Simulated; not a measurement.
**CH4SSi: interaction energy of a dimer with the counterpoise correction, by script**

How strongly do two molecules of CH4SSi bind, and how much of that is basis error? The task is the interaction energy of a dimer with the counterpoise correction, for CH4SSi.

Computed with the Python package of the program. Level of theory: Hartree-Fock/cc-pVDZ.

### Step 1. Starting point

Bond lengths: C1–Si2 1.785 Å, Si2–S3 2.133 Å, C1–H4 1.049 Å, C1–H5 1.116 Å, C1–H6 1.158 Å, S3–H7 1.388 Å. Angles: C1–Si2–S3 107.2°, Si2–C1–H4 114.0°, Si2–C1–H5 115.0°, Si2–C1–H6 112.1°, H4–C1–H5 104.5°, H4–C1–H6 107.2°, H5–C1–H6 103.0°, Si2–S3–H7 98.0°.

No structure file is read: the coordinates are typed or built in the script.

### Step 2. The code

dimer.py

```python
from dataclasses import dataclass

import dft


@dataclass(frozen=True)
class RunConfig:
    basis: str = "cc-pVDZ"
    xc: str = "hf"


opts = RunConfig()

FIRST = [
    ("C", (-0.8688, 0.6167, -0.2348)),
    ("Si", (0.2933, -0.0457, 0.9472)),
    ("S", (1.6148, -1.3325, -0.1234)),
    ("H", (-1.4248, -0.1144, -0.7408)),
    ("H", (-0.4166, 1.2361, -1.0459)),
    ("H", (-1.6243, 1.343, 0.2573)),
    ("H", (2.4267, -1.7033, 0.9401)),
]
SECOND = [
    ("C", (-1.4618, 0.7387, 3.8933)),
    ("Si", (-1.756, 2.4359, 4.3617)),
    ("S", (-3.6083, 2.4848, 5.4176)),
    ("H", (-2.2173, 0.325, 3.2952)),
    ("H", (-1.3563, 0.0249, 4.745)),
    ("H", (-0.4631, 0.6115, 3.3214)),
    ("H", (-3.6297, 3.8426, 5.7068)),
]

def energy(atoms, ghosts=()):
    molecule = dft.Crystal.molecule()
    for symbol, xyz in atoms:
        molecule = molecule.atom(symbol, xyz)
    calc = (
        molecule.calculation()
        .basis(gaussian=opts.basis)
        .functional(opts.xc)
    )
    deck = calc.input()
    if ghosts:
        deck = deck.set(dft.key.basis.gaussian.ghost_atoms, [{"symbol": s, "position_ang": list(xyz)} for s, xyz in ghosts])
    return dft.Session.from_dict(deck).plan().execute().report["free_energy_ev"]

both = energy(FIRST + SECOND)
alone = energy(FIRST) + energy(SECOND)
ghosted = energy(FIRST, SECOND) + energy(SECOND, FIRST)
print(f"dimer {both:.6f} eV")
print(f"interaction, uncorrected   {(both - alone):8.3f} eV")
print(f"interaction, counterpoise  {(both - ghosted):8.3f} eV")
print(f"basis-set superposition    {(alone - ghosted):8.3f} eV")
```

### Step 3. The calls as engine input

The engine receives this input (first run):

```yaml
crystal:
  periodic: [false, false, false]
  atoms:
    - { symbol: C, position_ang: [-0.8688, 0.6167, -0.2348] }
    - { symbol: Si, position_ang: [0.2933, -0.0457, 0.9472] }
    - { symbol: S, position_ang: [1.6148, -1.3325, -0.1234] }
    - { symbol: H, position_ang: [-1.4248, -0.1144, -0.7408] }
    - { symbol: H, position_ang: [-0.4166, 1.2361, -1.0459] }
    - { symbol: H, position_ang: [-1.6243, 1.343, 0.2573] }
    - { symbol: H, position_ang: [2.4267, -1.7033, 0.9401] }
    - { symbol: C, position_ang: [-1.4618, 0.7387, 3.8933] }
    - { symbol: Si, position_ang: [-1.756, 2.4359, 4.3617] }
    - { symbol: S, position_ang: [-3.6083, 2.4848, 5.4176] }
    - { symbol: H, position_ang: [-2.2173, 0.325, 3.2952] }
    - { symbol: H, position_ang: [-1.3563, 0.0249, 4.745] }
    - { symbol: H, position_ang: [-0.4631, 0.6115, 3.3214] }
    - { symbol: H, position_ang: [-3.6297, 3.8426, 5.7068] }
basis:
  gaussian:
    orbitals: cc-pVDZ
hamiltonian:
  xc: hf
```

### Step 4. The run

Command:

```console
$ python dimer.py
```

The log of the run:

```text
dimer -39545.672155 eV
interaction, uncorrected      0.234 eV
interaction, counterpoise     0.250 eV
basis-set superposition       0.016 eV
```

Run time: 9.2 s. Hardware: 1 thread of Arm Neoverse V1, shared host; peak memory 0.37 GiB.

### Step 5. Inputs of later runs

The engine's inputs for some of the other runs:

Run 2, against run 1:

```diff
@@ -11,7 +10,0 @@
-    - { symbol: C, position_ang: [-1.4618, 0.7387, 3.8933] }
-    - { symbol: Si, position_ang: [-1.756, 2.4359, 4.3617] }
-    - { symbol: S, position_ang: [-3.6083, 2.4848, 5.4176] }
-    - { symbol: H, position_ang: [-2.2173, 0.325, 3.2952] }
-    - { symbol: H, position_ang: [-1.3563, 0.0249, 4.745] }
-    - { symbol: H, position_ang: [-0.4631, 0.6115, 3.3214] }
-    - { symbol: H, position_ang: [-3.6297, 3.8426, 5.7068] }
```

Run 4, against run 1:

```diff
@@ -11,7 +10,0 @@
-    - { symbol: C, position_ang: [-1.4618, 0.7387, 3.8933] }
-    - { symbol: Si, position_ang: [-1.756, 2.4359, 4.3617] }
-    - { symbol: S, position_ang: [-3.6083, 2.4848, 5.4176] }
-    - { symbol: H, position_ang: [-2.2173, 0.325, 3.2952] }
-    - { symbol: H, position_ang: [-1.3563, 0.0249, 4.745] }
-    - { symbol: H, position_ang: [-0.4631, 0.6115, 3.3214] }
-    - { symbol: H, position_ang: [-3.6297, 3.8426, 5.7068] }
@@ -20,0 +14,8 @@
+    ghost_atoms:
+      - { symbol: C, position_ang: [-1.4618, 0.7387, 3.8933] }
+      - { symbol: Si, position_ang: [-1.756, 2.4359, 4.3617] }
+      - { symbol: S, position_ang: [-3.6083, 2.4848, 5.4176] }
+      - { symbol: H, position_ang: [-2.2173, 0.325, 3.2952] }
+      - { symbol: H, position_ang: [-1.3563, 0.0249, 4.745] }
+      - { symbol: H, position_ang: [-0.4631, 0.6115, 3.3214] }
+      - { symbol: H, position_ang: [-3.6297, 3.8426, 5.7068] }
```

Run 5, against run 1:

```diff
@@ -4,7 +3,0 @@
-    - { symbol: C, position_ang: [-0.8688, 0.6167, -0.2348] }
-    - { symbol: Si, position_ang: [0.2933, -0.0457, 0.9472] }
-    - { symbol: S, position_ang: [1.6148, -1.3325, -0.1234] }
-    - { symbol: H, position_ang: [-1.4248, -0.1144, -0.7408] }
-    - { symbol: H, position_ang: [-0.4166, 1.2361, -1.0459] }
-    - { symbol: H, position_ang: [-1.6243, 1.343, 0.2573] }
-    - { symbol: H, position_ang: [2.4267, -1.7033, 0.9401] }
@@ -20,0 +14,8 @@
+    ghost_atoms:
+      - { symbol: C, position_ang: [-0.8688, 0.6167, -0.2348] }
+      - { symbol: Si, position_ang: [0.2933, -0.0457, 0.9472] }
+      - { symbol: S, position_ang: [1.6148, -1.3325, -0.1234] }
+      - { symbol: H, position_ang: [-1.4248, -0.1144, -0.7408] }
+      - { symbol: H, position_ang: [-0.4166, 1.2361, -1.0459] }
+      - { symbol: H, position_ang: [-1.6243, 1.343, 0.2573] }
+      - { symbol: H, position_ang: [2.4267, -1.7033, 0.9401] }
```

Lines on the test bed's own set-up are left out of the output.

### Step 6. The runs side by side

The 5 runs, in the order started:

```csv
run,system,ghost atoms,energy (eV),SCF cycles,CPU time (s)
1,C2H8S2Si2,not set,-39545.6722,15,4
2,CH4SSi,not set,-19772.9533,12,0.6
3,CH4SSi,not set,-19772.9532,12,0.61
4,CH4SSi,a list of 7,-19772.9655,11,1.7
5,CH4SSi,a list of 7,-19772.9571,11,1.7
```

Totals carry meaning only in balanced differences at one level of theory.

### Step 7. Summary of results

| quantity | value |
| --- | --- |
| interaction energy, uncorrected | 0.234 eV |
| interaction energy, counterpoise | 0.250 eV |
| runs compared | 5 |

What this shows: The pair is unbound at this geometry and level. Uncorrected it is 0.234 eV, with the counterpoise correction 0.250 eV; the difference, 0.02 eV, is the superposition error. The pose is repulsive. Caveats:
- The dimer is a generated trial pose of unrelaxed monomers, not a minimum, so the figure is no binding energy, and the basis set is small.
- This level lacks the dispersion part of the attraction (electrostatics and induction are there), which can decide the sign where the interaction is weak.
